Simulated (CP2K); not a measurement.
**C2H5BF2Sn (SMILES F[BH][SnH]1[CH2][CH]1F) at GFN2-xTB**

What is the vertical ionisation energy of C2H5BF2Sn at GFN2-xTB? 

The results are computed with CP2K 2026.2.

5 further runs of the same task are left out: 1 that didn't finish, 4 set aside as unsound or not needed.

### Step 1. The molecule

C2H5BF2Sn has 11 atoms, charge 0, and is taken as a singlet. SMILES: `F[BH][SnH]1[CH2][CH]1F`. Geometry: a rough force-field guess. This is one conformer, not always the lowest.

Bond lengths: F1–B2 1.385 Å, B2–Sn3 2.202 Å, Sn3–C4 2.163 Å, Sn3–C5 2.193 Å, C4–C5 1.393 Å, C5–F6 1.403 Å, B2–H7 1.187 Å, Sn3–H8 1.727 Å, C4–H9 1.142 Å, C4–H10 1.111 Å, C5–H11 1.089 Å. Some angles: F1–B2–Sn3 118.1°, B2–Sn3–C4 109.8°, B2–Sn3–C5 115.8°, C4–Sn3–C5 37.3°, Sn3–C4–C5 72.5°, Sn3–C5–C4 70.2°, Sn3–C5–F6 111.9°, C4–C5–F6 113.4°, F1–B2–H7 122.1°, Sn3–B2–H7 119.8°.

### Step 2. Energy and forces at GFN2-xTB

Contents of run.inp:

```
&global
    project_name run
    run_type ENERGY_FORCE
    print_level MEDIUM
&end global

&force_eval
    method QS
    &dft
        &qs
            method XTB
            eps_default 1.0E-10
            &xtb
                gfn_type TBLITE
                &tblite
                    method GFN2
                &end tblite
                check_atomic_charges F
            &end xtb
        &end qs
        &poisson
            periodic NONE
            poisson_solver ANALYTIC
        &end poisson
        &scf
            scf_guess ATOMIC
            eps_scf 1.0E-07
            max_scf 150
            added_mos 2
            &diagonalization
                algorithm STANDARD
            &end diagonalization
            &mixing
                method DIRECT_P_MIXING
                alpha 0.4
            &end mixing
            &smear ON
                method FERMI_DIRAC
                electronic_temperature [K] 300
            &end smear
        &end scf
        &print
            &moments
                periodic F
                reference COM
                max_moment 1
            &end moments
            &mo ON
                energies T
                occupation_numbers T
                ndigits 6
                &each
                    qs_scf 0
                &end each
                add_last NUMERIC
            &end mo
            &hirshfeld OFF
            &end hirshfeld
        &end print
    &end dft
    &subsys
        &cell
            abc 16 16 16.5
            periodic NONE
        &end cell
        &coord
            F     -1.890100     1.827600     0.747000
            B     -1.130900     1.114700     1.660200
            Sn     0.092700    -0.554800     0.910200
            C      0.042700    -0.584400    -1.252000
            C      1.301700    -0.127600    -0.868700
            F      1.477900     1.250500    -1.063000
            H     -1.096000     1.400500     2.812200
            H     -0.149600    -2.177600     1.448000
            H     -0.688600     0.203800    -1.636100
            H     -0.030100    -1.612000    -1.667000
            H      2.135600    -0.797600    -1.070100
        &end coord
        &topology
            &center_coordinates
            &end center_coordinates
        &end topology
    &end subsys
    &print
        &forces ON
        &end forces
    &end print
&end force_eval
```

Started as:

```console
$ OMP_NUM_THREADS=1 cp2k.psmp -i run.inp -o run.out
```

The log of the run:

```text
CP2K| version string:                                       CP2K version 2026.2
[...]
 GLOBAL| Method name                                                        CP2K
[...]
 GLOBAL| Run type                                                   ENERGY_FORCE
[...]
                             - Atoms:                                         11
[...]
                             - Spherical basis functions:                     34
[...]
 Number of electrons:                                                         34
[...]
  *** SCF run converged in    22 steps ***
[...]
  Fermi energy:                                                -0.33196879801112
[...]
 TB_DIPOLE| Moment [Debye]         -0.04379903      -2.28100686       1.48215356
 TB_DIPOLE| Derivative [a.u.]       0.00000000       0.00000000       0.00000000
[...]
 ENERGY| Total FORCE_EVAL ( QS ) energy [hartree]            -19.550764621081797
 FORCES| Atomic forces [hartree/bohr]
 FORCES|   Atom     x               y               z               |f|
 FORCES|      1  3.04724619E-02 -1.80037071E-02  3.71752252E-02   5.13293461E-02
 FORCES|      2 -3.20473140E-02  1.59714682E-02 -2.91204890E-02   4.61532341E-02
 FORCES|      3  7.80209118E-03  1.03938313E-03  5.12023448E-02   5.18037939E-02
 FORCES|      4 -7.37412623E-02 -1.05554394E-02 -3.79861778E-02   8.36190215E-02
 FORCES|      5  3.05645543E-02  2.66839298E-02 -5.96907001E-03   4.10104119E-02
 FORCES|      6  9.58669046E-03 -3.29437707E-02  5.15519270E-03   3.46954273E-02
 FORCES|      7 -3.52145570E-03 -7.22340327E-05 -1.42395885E-02   1.46687337E-02
 FORCES|      8  3.42813664E-03  5.17020003E-03 -7.80283514E-03   9.96831607E-03
 FORCES|      9  2.23398540E-02 -2.64758681E-02  1.18296781E-03   3.46617957E-02
 FORCES|     10  1.06918011E-04  2.21967321E-02 -1.27155902E-03   2.22333805E-02
 FORCES|     11  5.00932554E-03  1.69893061E-02  1.67398892E-03   1.77913491E-02
 FORCES| Sum    -1.73472348E-17 -2.77555756E-17  1.61112443E-16
 FORCES| Total atomic force                                       1.64403521E-16
[...]
```

Run time: 1.2 s. Hardware: 1 thread of Intel Xeon Platinum 8488C (Sapphire Rapids), shared host; peak memory 0.19 GiB.

### Step 3. The doublet cation

Contents of calc.inp:

```
&force_eval
  method QS
  &dft
    charge 1
    multiplicity 2
    unrestricted_kohn_sham T
    &qs
      method XTB
      eps_default 1.0E-10
      &xtb
        gfn_type TBLITE
        &tblite
          method GFN2
        &end tblite
        check_atomic_charges F
      &end xtb
    &end qs
    &poisson
      periodic NONE
      poisson_solver ANALYTIC
    &end poisson
    &scf
      scf_guess ATOMIC
      eps_scf 1.0E-07
      max_scf 150
      added_mos 8
      &diagonalization
        algorithm STANDARD
      &end diagonalization
      &mixing
        method DIRECT_P_MIXING
        alpha 0.4
      &end mixing
      &smear ON
        method FERMI_DIRAC
        electronic_temperature [K] 300
      &end smear
    &end scf
    &print
      &moments
        periodic F
        reference COM
        max_moment 1
      &end moments
      &mo ON
        energies T
        occupation_numbers T
        ndigits 6
        &each
          qs_scf 0
        &end each
        add_last NUMERIC
      &end mo
      &hirshfeld OFF
      &end hirshfeld
    &end print
  &end dft
  &subsys
    &cell
      abc [angstrom] 16 16 16.5
      periodic NONE
    &end cell
    &coord
      F     -1.890100     1.827600     0.747000
      B     -1.130900     1.114700     1.660200
      Sn     0.092700    -0.554800     0.910200
      C      0.042700    -0.584400    -1.252000
      C      1.301700    -0.127600    -0.868700
      F      1.477900     1.250500    -1.063000
      H     -1.096000     1.400500     2.812200
      H     -0.149600    -2.177600     1.448000
      H     -0.688600     0.203800    -1.636100
      H     -0.030100    -1.612000    -1.667000
      H      2.135600    -0.797600    -1.070100
    &end coord
    &topology
      &center_coordinates
      &end center_coordinates
    &end topology
  &end subsys
  &print
    &forces ON
    &end forces
  &end print
&end force_eval

&global
  project_name calc
  run_type ENERGY_FORCE
  print_level MEDIUM
&end global
```

Started as:

```console
$ OMP_NUM_THREADS=1 cp2k.psmp -i calc.inp -o calc.out
```

The log of the run:

```text
CP2K| version string:                                       CP2K version 2026.2
[...]
 GLOBAL| Method name                                                        CP2K
[...]
 GLOBAL| Run type                                                   ENERGY_FORCE
[...]
                             - Atoms:                                         11
[...]
                             - Spherical basis functions:                     34
[...]
 Number of electrons:                                                         17
[...]
  *** SCF run converged in    25 steps ***
[...]
  Fermi energy:                                                -0.56754003811443
[...]
 TB_DIPOLE| Moment [Debye]         -0.40397191      -2.73100542       0.23964129
 TB_DIPOLE| Derivative [a.u.]       0.00000000       0.00000000       0.00000000
[...]
 ENERGY| Total FORCE_EVAL ( QS ) energy [hartree]            -19.086963321041242
 FORCES| Atomic forces [hartree/bohr]
 FORCES|   Atom     x               y               z               |f|
 FORCES|      1  3.98338210E-02 -3.50425544E-02  4.42502334E-02   6.90854331E-02
 FORCES|      2 -4.17424206E-02  4.64143201E-02 -2.76751514E-02   6.82834738E-02
 FORCES|      3 -1.10191975E-02 -9.47157144E-03  6.34376619E-02   6.50804911E-02
 FORCES|      4 -4.19006749E-02 -2.88331573E-03 -5.04235364E-02   6.56240283E-02
 FORCES|      5  2.54204805E-02  3.96792640E-02 -4.06995901E-02   6.22663750E-02
 FORCES|      6  5.29872689E-03 -4.31988755E-02  1.32324761E-02   4.54897546E-02
 FORCES|      7 -4.17229595E-03 -4.01830447E-05 -1.05979741E-02   1.13897639E-02
 FORCES|      8  4.81489449E-03 -8.13122698E-04 -4.79258198E-03   6.84201867E-03
 FORCES|      9  1.55876923E-02 -2.12421065E-02  5.31826338E-03   2.68791214E-02
 FORCES|     10 -1.89273272E-03  1.37541524E-02  2.77529752E-03   1.41584399E-02
 FORCES|     11  9.77170652E-03  1.28439928E-02  5.17490159E-03   1.69479794E-02
 FORCES| Sum     2.77555756E-17  3.98986399E-17 -5.81132364E-17
 FORCES| Total atomic force                                       7.57589711E-17
[...]
```

Run time: 1.2 s. Hardware: 1 thread of Intel Xeon Platinum 8488C (Sapphire Rapids), shared host; peak memory 0.18 GiB.

### Step 4. What came out

Level: GFN2-xTB.

| quantity | value |
| --- | --- |
| singlet C2H5BF2Sn: total energy | -19.55076 Eh |
| singlet C2H5BF2Sn: dipole moment (from atomic charges alone) | 2.72 D |
| singlet C2H5BF2Sn: HOMO energy | -9.91 eV |
| singlet C2H5BF2Sn: LUMO energy | -8.17 eV |
| singlet C2H5BF2Sn: HOMO–LUMO gap | 1.73 eV |
| singlet C2H5BF2Sn: largest force on an atom | 4.300 eV/Å |
| doublet cation: total energy | -19.08696 Eh |
| doublet cation: HOMO energy (highest over α and β) | -15.57 eV |
| doublet cation: LUMO energy (lowest over α and β) | -15.32 eV |
| doublet cation: largest force on an atom | 3.553 eV/Å |
| vertical ionisation energy (to the doublet cation) | 12.621 eV |

What this shows: The vertical ionisation energy comes to 12.62 eV (291 kcal/mol). The largest force (singlet C2H5BF2Sn) is 4.30 eV/Å: the shape isn't a stationary point for this species at this level. No empirical shift is applied, and without it xTB methods put this difference several eV too high. The dipole (singlet C2H5BF2Sn) comes from point charges on the atoms alone, without atomic dipoles, so it is partial.
